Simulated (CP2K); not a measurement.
**SiHCl2F (SMILES F[SiH](Cl)Cl): GFN1-xTB**

What is the vertical electron affinity of SiHCl2F at GFN1-xTB? 

The results are computed with CP2K 2026.2.

2 further runs of the same task are left out: 1 that didn't finish, 1 set aside as unsound or not needed.

## (1) The structure to begin with

The species is SiHCl2F (5 atoms), meant as a singlet with charge 0. SMILES: `F[SiH](Cl)Cl`. Geometry: relaxed at PBE0-D4/def2-TZVP.

Bond lengths: F1–Si2 1.581 Å, Si2–Cl3 2.024 Å, Si2–Cl4 2.024 Å, Si2–H5 1.467 Å. Angles: F1–Si2–Cl3 108.4°, F1–Si2–Cl4 108.4°, Cl3–Si2–Cl4 110.2°, F1–Si2–H5 109.1°, Cl3–Si2–H5 110.4°, Cl4–Si2–H5 110.4°.

## (2) The energy at GFN1-xTB

The input, job.inp:

```
&GLOBAL
  PROJECT job
  RUN_TYPE ENERGY
  PRINT_LEVEL MEDIUM
&END

&FORCE_EVAL
  METHOD QUICKSTEP
  &DFT
    CHARGE 0
    MULTIPLICITY 1
    &QS
      METHOD XTB
      EPS_DEFAULT 1.0E-10
      &XTB
        GFN_TYPE 1
        CHECK_ATOMIC_CHARGES F
      &END
    &END
    ! cluster boundary conditions
    &POISSON
      PERIODIC NONE
      POISSON_SOLVER ANALYTIC
    &END
    &SCF
      SCF_GUESS ATOMIC
      EPS_SCF 1.0E-07
      MAX_SCF 80
      &DIAGONALIZATION
        ALGORITHM STANDARD
      &END
      &MIXING
        METHOD BROYDEN_MIXING
        ALPHA 0.4
        NBUFFER 8
      &END
    &END
    ! extra output
    &PRINT
      &MOMENTS
        PERIODIC F
        REFERENCE COM
        MAX_MOMENT 1
      &END
      &MO ON
        ENERGIES T
        OCCUPATION_NUMBERS T
        NDIGITS 6
        &EACH
          QS_SCF 0
        &END
        ADD_LAST NUMERIC
      &END
      &HIRSHFELD OFF
      &END
    &END
  &END
  ! structure
  &SUBSYS
    &CELL
      ABC [angstrom] 12.6 13 12.7
      PERIODIC NONE
    &END
    &COORD
      UNIT bohr
      F      0.0670853    -1.2901160     2.7720393
      Si     0.2186413    -0.0914627     0.0393063
      Cl    -0.9673508     3.5381342     0.2484990
      Cl    -2.0650927    -2.0951394    -2.2833561
      H      2.8408253    -0.2004999    -0.8549121
    &END
    &TOPOLOGY
      &CENTER_COORDINATES
      &END
    &END
  &END
&END
```

Started as:

```console
$ OMP_NUM_THREADS=1 cp2k.psmp job.inp > job.out
```

The log of the run:

```text
CP2K| version string:                                       CP2K version 2026.2
[...]
 GLOBAL| Method name                                                        CP2K
[...]
 GLOBAL| Run type                                                         ENERGY
[...]
                             - Atoms:                                          5
[...]
                             - Spherical basis functions:                     33
[...]
 Number of electrons:                                                         26
[...]
     1 NoMix/Diag. 0.40E+00    0.0     0.40535580       -16.2231635688 -1.62E+01
[...]
    32 Broy./Diag. 0.40E+00    0.0     0.00000005       -16.2670406864  4.58E-08
  *** SCF run converged in    32 steps ***
[...]
 TB_DIPOLE| Moment [Debye]          0.65715724       0.32999665      -1.01868328
 TB_DIPOLE| Derivative [a.u.]       0.00000000       0.00000000       0.00000000
[...]
 ENERGY| Total FORCE_EVAL ( QS ) energy [hartree]            -16.267040686366514
[...]
```

It took 1.3 s on 1 thread of Intel Xeon at 2.70GHz, shared host; peak memory 0.19 GiB.

## (3) The doublet anion at the same level

The input, molecule.inp:

```
&GLOBAL
   PROJECT molecule
   RUN_TYPE ENERGY
   PRINT_LEVEL MEDIUM
&END

&FORCE_EVAL
   METHOD Quickstep
   &DFT
      CHARGE -1
      MULTIPLICITY 2
      LSD T
      # Quickstep
      &QS
         METHOD XTB
         EPS_DEFAULT 1.0E-10
         &XTB
            GFN_TYPE 1
            CHECK_ATOMIC_CHARGES F
         &END
      &END
      # no periodic images
      &POISSON
         PERIODIC NONE
         POISSON_SOLVER ANALYTIC
      &END
      # self-consistent field
      &SCF
         SCF_GUESS ATOMIC
         EPS_SCF 1.0E-07
         MAX_SCF 80
         &DIAGONALIZATION
            ALGORITHM STANDARD
         &END
         &MIXING
            METHOD BROYDEN_MIXING
            ALPHA 0.4
            NBUFFER 8
         &END
      &END
      # extra output
      &PRINT
         &MOMENTS
            PERIODIC F
            REFERENCE COM
            MAX_MOMENT 1
         &END
         &MO ON
            ENERGIES T
            OCCUPATION_NUMBERS T
            NDIGITS 6
            &EACH
               QS_SCF 0
            &END
            ADD_LAST NUMERIC
         &END
         &HIRSHFELD OFF
         &END
      &END
   &END
   &SUBSYS
      &CELL
         ABC 12.6 13 12.7
         PERIODIC NONE
      &END
      &COORD
         UNIT bohr
         F      0.0670853    -1.2901160     2.7720393
         Si     0.2186413    -0.0914627     0.0393063
         Cl    -0.9673508     3.5381342     0.2484990
         Cl    -2.0650927    -2.0951394    -2.2833561
         H      2.8408253    -0.2004999    -0.8549121
      &END
      &TOPOLOGY
         &CENTER_COORDINATES
         &END
      &END
   &END
&END
```

Started as:

```console
$ OMP_NUM_THREADS=1 cp2k.psmp -i molecule.inp -o molecule.out
```

The log of the run:

```text
CP2K| version string:                                       CP2K version 2026.2
[...]
 GLOBAL| Method name                                                        CP2K
[...]
 GLOBAL| Run type                                                         ENERGY
[...]
                             - Atoms:                                          5
[...]
                             - Spherical basis functions:                     33
[...]
 Number of electrons:                                                         14
[...]
     1 NoMix/Diag. 0.40E+00    0.0     0.10710978       -16.2834589996 -1.63E+01
[...]
    43 Broy./Diag. 0.40E+00    0.0     0.00000005       -16.3111441701 -1.02E-08
  *** SCF run converged in    43 steps ***
[...]
 TB_DIPOLE| Moment [Debye]          0.11425580       0.08651781      -0.24043454
 TB_DIPOLE| Derivative [a.u.]       0.00000000       0.00000000       0.00000000
[...]
 ENERGY| Total FORCE_EVAL ( QS ) energy [hartree]            -16.311144170080805
[...]
```

Run time: 1.3 s. Hardware: 1 thread of Intel Xeon at 2.70GHz, shared host; peak memory 0.19 GiB.

## (4) Results

At GFN1-xTB:

| quantity | value |
| --- | --- |
| singlet SiHCl2F: total energy | -16.26704 Eh |
| singlet SiHCl2F: dipole moment (from atomic charges alone) | 1.26 D |
| singlet SiHCl2F: HOMO energy | -12.68 eV |
| singlet SiHCl2F: dispersion energy | -4.73 kJ/mol |
| doublet anion: total energy | -16.31114 Eh |
| doublet anion: HOMO energy (highest over α and β) | 1.69 eV |
| doublet anion: dispersion energy | -4.73 kJ/mol |
| vertical electron affinity (to the doublet anion) | 1.200 eV |

At fixed nuclei the extra electron is bound by 1.20 eV (116 kJ/mol). A minimal valence basis can't be trusted even for the sign of an electron affinity. No empirical shift is applied, and without it xTB methods put this difference several eV too high. The dipole (singlet SiHCl2F) comes from point charges on the atoms alone, without atomic dipoles, so it is partial. 
